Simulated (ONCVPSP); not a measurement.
**Pseudopotential generation for titanium: ONCV, PBEsol**

Task: generate the file, and judge it by its errors in other configurations, its logarithmic derivatives, its ghosts and its cutoff.

The numbers are computed with ONCVPSP 4.0.1.1 (patched build) (PBEsol, scalar-relativistic, spin-unpolarised reference atom).

**1. The atom and the settings**

Typed settings, in words:

```
element                 : titanium (Ti, Z = 22)
type                    : optimised norm-conserving Vanderbilt (ONCV)
frozen core             : [Ne]
valence charge          : 12
reference configuration : 3s2 3p6 3d2 4s2
partial waves           : 3s+4s: rc 1.50 bohr, ncon 3, nbas 7, qcut 7.9 1/bohr, 2 projectors; 3p: rc 1.55 bohr, ncon 3, nbas 7, qcut 8.9 1/bohr, 1 projector; 3d: rc 1.50 bohr, ncon 4, nbas 8, qcut 11.8 1/bohr, local
local potential         : the d channel
core correction         : not asked for
```

The outer shells as boxes (Hund's rule for the drawing; the calculation is spin-unpolarised):

```
[Ne] core
3s [↑↓]
3p [↑↓][↑↓][↑↓]
3d [↑ ][↑ ][  ][  ][  ]
4s [↑↓]
```

An earlier all-electron run gives the scale for the radii.

All-electron outer shells of the reference configuration (PBEsol, scalar-relativistic, ld1.x):

```csv
shell,level (eV),outermost node (bohr),outermost maximum (bohr)
2p,-443.92,–,0.22
3s,-62.45,0.40,0.87
3p,-38.77,0.37,0.90
4s,-4.48,1.24,2.92
3d,-4.27,–,0.98
4p,-1.45,1.39,3.80
```

**2. The generation run**

Contents of Ti.dat:

```
# ATOM AND REFERENCE CONFIGURATION
# atsym  z   nc   nv     iexc    psfile
  Ti 22.00    3    4  -116133      upf
#
#   n    l    f
    1    0    2.00
    2    0    2.00
    2    1    6.00
    3    0    2.00
    3    1    6.00
    3    2    2.00
    4    0    2.00
#
# PSEUDOPOTENTIAL AND OPTIMIZATION
# lmax
    2
#
#   l,   rc,      ep,       ncon, nbas, qcut
    0    1.50    0.00    3    7    7.90
    1    1.55    0.00    3    7    8.90
    2    1.50    0.00    4    8   11.80
#
# LOCAL POTENTIAL
# lloc, lpopt,  rc(5),   dvloc0
    2    5    1.50    0.00
#
# VANDERBILT-KLEINMAN-BYLANDER PROJECTORs
# l, nproj, debl
    0    2    1.40
    1    1    3.40
    2    0    2.20
#
# MODEL CORE CHARGE
# icmod, fcfact, rcfact
    0    0.00    0.00
#
# LOG DERIVATIVE ANALYSIS
# epsh1, epsh2, depsh
   -4.00    5.00    0.02
#
# OUTPUT GRID
# rlmax, drl
    6.00    0.01
#
# TEST CONFIGURATIONS
# ncnf
    4
# nvcnf
#   n    l    f
    4
    3    0    2.00
    3    1    6.00
    3    2    2.00
    4    0    1.00
#
    4
    3    0    2.00
    3    1    6.00
    3    2    2.00
    4    0    0.00
#
    4
    3    0    2.00
    3    1    6.00
    3    2    1.00
    4    0    0.00
#
    4
    3    0    2.00
    3    1    6.00
    3    2    0.00
    4    0    0.00
#
```

Launch:

```
$ oncvpsp.x < Ti.dat > Ti.out
```

What the program wrote to Ti.out (without the consistency checks and plot data):

```text
ONCVPSP  (Optimized Norm-Conservinng Vanderbilt PSeudopotential)
scalar-relativistic version 4.0.1.1, modified

#   n    l    f        energy (Ha)
    1    0    2.00    -1.7870837E+02
    2    0    2.00    -1.9706112E+01
    2    1    6.00    -1.6313820E+01
    3    0    2.00    -2.2950260E+00
    3    1    6.00    -1.4249552E+00
    3    2    2.00    -1.5712130E-01
    4    0    2.00    -1.6453684E-01

Reference configufation results
  iterations    25
  all-electron total energy (Ha)   -8.52599170D+02

Begin loop to  construct optimized pseudo wave functions
and semi-local pseudopoentials for all angular momenta

Calculating optimized projector #   1

 for l=   0

    Fraction of norm inside rc  0.899305
    Optimizing pswf for qcut=   7.89 a_B^-1,  ecut=  31.12 Ha
    Residual kinetic energy error=  2.17D-06 Ha

    Energy error per electron        Cutoff
         Ha          eV             Ha
         0.01000     0.27211       14.86
         0.00100     0.02721       20.86
         0.00010     0.00272       25.11
         0.00001     0.00027       28.68

Calculating optimized projector #   2

 for l=   0

    Fraction of norm inside rc  0.036209
    Optimizing pswf for qcut=   7.89 a_B^-1,  ecut=  31.12 Ha
    Residual kinetic energy error=  9.08D-07 Ha

    Energy error per electron        Cutoff
         Ha          eV             Ha
         0.01000     0.27211        4.84
         0.00100     0.02721       17.16
         0.00010     0.00272       22.96
         0.00001     0.00027       27.23

Calculating optimized projector #   1

 for l=   1

    Fraction of norm inside rc  0.859520
    Optimizing pswf for qcut=   8.90 a_B^-1,  ecut=  39.57 Ha
    Residual kinetic energy error=  1.46D-08 Ha

    Energy error per electron        Cutoff
         Ha          eV             Ha
         0.01000     0.27211       15.71
         0.00100     0.02721       20.76
         0.00010     0.00272       25.19
         0.00001     0.00027       29.22

Calculating optimized projector #   1

 for l=   2

    Fraction of norm inside rc  0.561511
    Optimizing pswf for qcut=  11.81 a_B^-1,  ecut=  69.68 Ha
    Residual kinetic energy error=  6.09D-08 Ha

    Energy error per electron        Cutoff
         Ha          eV             Ha
         0.01000     0.27211       35.14
         0.00100     0.02721       44.34
         0.00010     0.00272       51.78
         0.00001     0.00027       57.82

Construct Vanderbilt / Kleinmman-Bylander projectors

B matrix Hermiticity error, ll=   0
   1   2    1.3778E-04

  Orthonormal projector coefficients  4.6000E+01  6.6522E+00

Pseudoatom total energy  -58.118487

Diagnostic tests using Vanderbilt-Kleinman-Bylander pseudopotentials
  1 or more projectors used as specified by nproj input data

   l    rcore       rmatch      e in        delta e   norm test  slope test

   0   1.5079937   1.5537797  -2.2950260   0.0000099   1.0000978   1.0001016
   0   1.5079937   1.5537797  -0.1645368   0.0000033   1.0000430   1.0000347

   1   1.5537797   1.6009558  -1.4249552  -0.0000057   0.9999947   1.0000041

   2   1.5079937   1.5537797  -0.1571213   0.0000005   1.0000013   1.0000011

 Testing for bound ghosts
   n   l    E NL Schr. Eq   E Basis Diag.   E Cutoff

   1   0       -2.295016       -2.295018     83.32
   2   0       -0.164534       -0.031540     83.32

   2   1       -1.424961       -1.424892     64.33

 Testing for highly-localized positive-energy ghosts
       l    <radius>/rc     E Basis Diag.   E Cutoff

       0        0.405847       49.403538     83.32  WARNING - GHOST(+)

Test configuration 0

   n   l     f        eae           eps        diff
   1   0  2.0000 -178.70836883
   2   0  2.0000  -19.70611200
   2   1  6.0000  -16.31382009
   3   0  2.0000   -2.29502604   -2.29501613    9.92D-06
   3   1  6.0000   -1.42495524   -1.42496099   -5.75D-06
   3   2  2.0000   -0.15712130   -0.15712079    5.08D-07
   4   0  2.0000   -0.16453684   -0.16453352    3.32D-06

    Total energies and differences
      AE_ref= -8.52599170D+02  AE_tst= -8.52599170D+02  dif=  0.00D+00
      PS_ref= -5.81184869D+01  PS_tst= -5.81184869D+01  dif=  7.11D-15
      PSP excitation error= -7.11D-15

Test configuration 1

   n   l     f        eae           eps        diff
   1   0  2.0000 -178.98008383
   2   0  2.0000  -19.97235531
   2   1  6.0000  -16.58053709
   3   0  2.0000   -2.56309153   -2.56321656   -1.25D-04
   3   1  6.0000   -1.69321455   -1.69333287   -1.18D-04
   3   2  2.0000   -0.41841945   -0.41856236   -1.43D-04
   4   0  1.0000   -0.38038838   -0.38037089    1.75D-05

    Total energies and differences
      AE_ref= -8.52599170D+02  AE_tst= -8.52328722D+02  dif=  2.70D-01
      PS_ref= -5.81184869D+01  PS_tst= -5.78480295D+01  dif=  2.70D-01
      PSP excitation error= -1.03D-05

Test configuration 2

   n   l     f        eae           eps        diff
   1   0  2.0000 -179.30288400
   2   0  2.0000  -20.28745678
   2   1  6.0000  -16.89629159
   3   0  2.0000   -2.87844081   -2.87891286   -4.72D-04
   3   1  6.0000   -2.00796049   -2.00836027   -4.00D-04
   3   2  2.0000   -0.72114731   -0.72157993   -4.33D-04

    Total energies and differences
      AE_ref= -8.52599170D+02  AE_tst= -8.51833664D+02  dif=  7.66D-01
      PS_ref= -5.81184869D+01  PS_tst= -5.73529614D+01  dif=  7.66D-01
      PSP excitation error= -2.03D-05

Test configuration 3

   n   l     f        eae           eps        diff
   1   0  2.0000 -179.93830281
   2   0  2.0000  -20.95361452
   2   1  6.0000  -17.55979404
   3   0  2.0000   -3.48516892   -3.48661745   -1.45D-03
   3   1  6.0000   -2.60221160   -2.60254208   -3.30D-04
   3   2  1.0000   -1.27317306   -1.27166912    1.50D-03

    Total energies and differences
      AE_ref= -8.52599170D+02  AE_tst= -8.50845241D+02  dif=  1.75D+00
      PS_ref= -5.81184869D+01  PS_tst= -5.63647239D+01  dif=  1.75D+00
      PSP excitation error=  1.65D-04

Test configuration 4

psatom: WARNING lschvkbb convergence error n,l,iter=   3   2   3
ea(ii),et,emin,emax -1.571208E-01 -1.728329E-01 -1.728329E-01 -1.728329E-01
run_config: WARNING for fully non-local PS atom, stg. 1
 WARNING no output for configuration 5
```

It took 2.8 s on 1 thread of Neoverse-V1, shared host.

Partial waves on a coarse radial grid (AE all-electron, PS pseudo):

| r (bohr) | 3p AE | 3p PS |
| --- | --- | --- |
| 0.078 | -0.3081 | 0.0220 |
| 0.155 | -0.5219 | 0.0845 |
| 0.232 | -0.4585 | 0.1817 |
| 0.310 | -0.2228 | 0.3056 |
| 0.388 | 0.0732 | 0.4439 |
| 0.465 | 0.3558 | 0.5825 |
| 0.542 | 0.5951 | 0.7122 |
| 0.620 | 0.7817 | 0.8257 |
| 0.698 | 0.9113 | 0.9145 |
| 0.775 | 0.9894 | 0.9748 |
| 0.852 | 1.0263 | 1.0076 |
| 0.930 | 1.0306 | 1.0145 |
| 1.008 | 1.0099 | 0.9988 |
| 1.085 | 0.9722 | 0.9656 |
| 1.162 | 0.9227 | 0.9194 |
| 1.240 | 0.8653 | 0.8640 |
| 1.318 | 0.8040 | 0.8036 |
| 1.395 | 0.7422 | 0.7422 |
| 1.472 | 0.6810 | 0.6811 |
| 1.550 | 0.6210 | 0.6210 |
| 1.628 | 0.5638 | 0.5638 |
| 1.705 | 0.5106 | 0.5106 |
| 1.782 | 0.4611 | 0.4611 |
| 1.860 | 0.4147 | 0.4147 |
| 1.938 | 0.3721 | 0.3721 |
| 2.015 | 0.3337 | 0.3337 |

**3. Transferability, from the output's test configurations**

1 test gave no usable energy difference (3s2 3p6 3d0 4s0).

The tests as a table, with energies relative to 3s2 3p6 3d2 4s2.

```csv
valence configuration,charge,ΔE all-electron (eV),error AE − PS (meV)
3s2 3p6 3d2 4s1,+1,7.359,-0.3
3s2 3p6 3d2 4s0,+2,20.830,-0.6
3s2 3p6 3d1 4s0,+3,47.727,+4.5
```

**4. Does it scatter like the atom?**

Taken from the files of the generation run. The phase is arctan(r·R′/R) of the radial function R, unwrapped, with energies in Ha. A pole is an energy at which the radial function vanishes at the test radius. The pseudo phase is shifted by a multiple of π to meet the all-electron one at the reference energy. Levels narrower than the energy grid can be missing from the poles. The last column is the largest difference on the grid between −0.5 and +0.5 Ha.

```tsv
channel	radius (bohr)	reference (Ha)	poles AE	poles PS	window around the reference with phases within 0.05 rad (Ha)	largest difference near zero (rad)
s	1.53	-0.16	-1.57	-1.57	the whole range	0.000
p	1.57	-1.42	-0.68	-0.67	below 2.7	0.006
d	1.53	-0.16	0.89	0.94	below 1.8	0.004
```

Phases (rad) along the scan:

| E (Ha) | p AE | p PS | s AE | s PS |
| --- | --- | --- | --- | --- |
| -3.98 | 1.177 | 1.180 | 0.988 | 0.989 |
| -3.50 | 1.103 | 1.106 | 0.706 | 0.708 |
| -3.02 | 0.968 | 0.973 | -0.106 | -0.104 |
| -2.54 | 0.660 | 0.668 | -1.060 | -1.060 |
| -2.06 | -0.202 | -0.194 | -1.413 | -1.413 |
| -1.58 | -1.099 | -1.098 | -1.569 | -1.569 |
| -1.10 | -1.431 | -1.430 | -1.667 | -1.667 |
| -0.62 | -1.586 | -1.584 | -1.745 | -1.745 |
| -0.14 | -1.690 | -1.686 | -1.822 | -1.822 |
| 0.34 | -1.781 | -1.775 | -1.913 | -1.913 |
| 0.82 | -1.882 | -1.873 | -2.037 | -2.036 |
| 1.30 | -2.021 | -2.008 | -2.233 | -2.229 |
| 1.78 | -2.253 | -2.237 | -2.587 | -2.573 |
| 2.26 | -2.705 | -2.703 | -3.183 | -3.146 |
| 2.74 | -3.425 | -3.474 | -3.769 | -3.728 |
| 3.22 | -3.967 | -4.029 | -4.112 | -4.079 |
| 3.70 | -4.239 | -4.294 | -4.298 | -4.271 |
| 4.18 | -4.385 | -4.436 | -4.410 | -4.387 |
| 4.66 | -4.474 | -4.523 | -4.484 | -4.463 |

**5. Plane-wave cutoff and ghosts**

Read off the output, the cutoffs (Ha) at which the residual kinetic energy of the hardest occupied pseudo-wave falls to 1 and 0.1 mHa per electron: 44 Ha and 52 Ha.

The program's own ghost test: no bound ghost flagged; GHOST(+) flagged for s at 1344.3 eV.

Cutoff (Ha) at which the first wave of each channel reaches a given error (Ha per electron):

| error | s | p | d |
| --- | --- | --- | --- |
| 1.0e-02 | 14.9 | 15.7 | 35.1 |
| 3.2e-03 | 18.2 | 18.2 | 40.0 |
| 1.0e-03 | 20.9 | 20.8 | 44.3 |
| 3.2e-04 | 23.1 | 23.1 | 48.2 |
| 1.0e-04 | 25.1 | 25.2 | 51.8 |
| 3.2e-05 | 26.8 | 27.3 | 55.1 |
| 1.0e-05 | 28.7 | 29.2 | 57.8 |

**6. What came out**

| quantity | value |
| --- | --- |
| cutoffs for 1 and 0.1 mHa per electron, occupied waves | 44 Ha and 52 Ha |
| bound ghosts | none found |
| GHOST(+) flags | s at 1344 eV |
| largest test error (AE − PS) | +4.5 meV, for 3s2 3p6 3d1 4s0 (1 test unsolved) |
| largest phase difference near zero energy, channels read | 0.006 rad |

In words: The worst unpolarised test, 3s2 3p6 3d1 4s0, is off by 4.5 meV on 47.7 eV; by total energies transferability rates as very good where solved. Of the tests 1 gave no usable energy difference, which is a warning in itself. The potential is hard: the looser tolerance needs 44 Ha. At the looser tolerance the 3d wave is the slowest; 3s needs 21 Ha. No bound ghost shows below the valence levels. Near zero energy the phases of the channels with partial waves agree within 0.006 rad. The program also flags highly localised states, GHOST(+) (s). All of this concerns the isolated atom, not yet a solid.
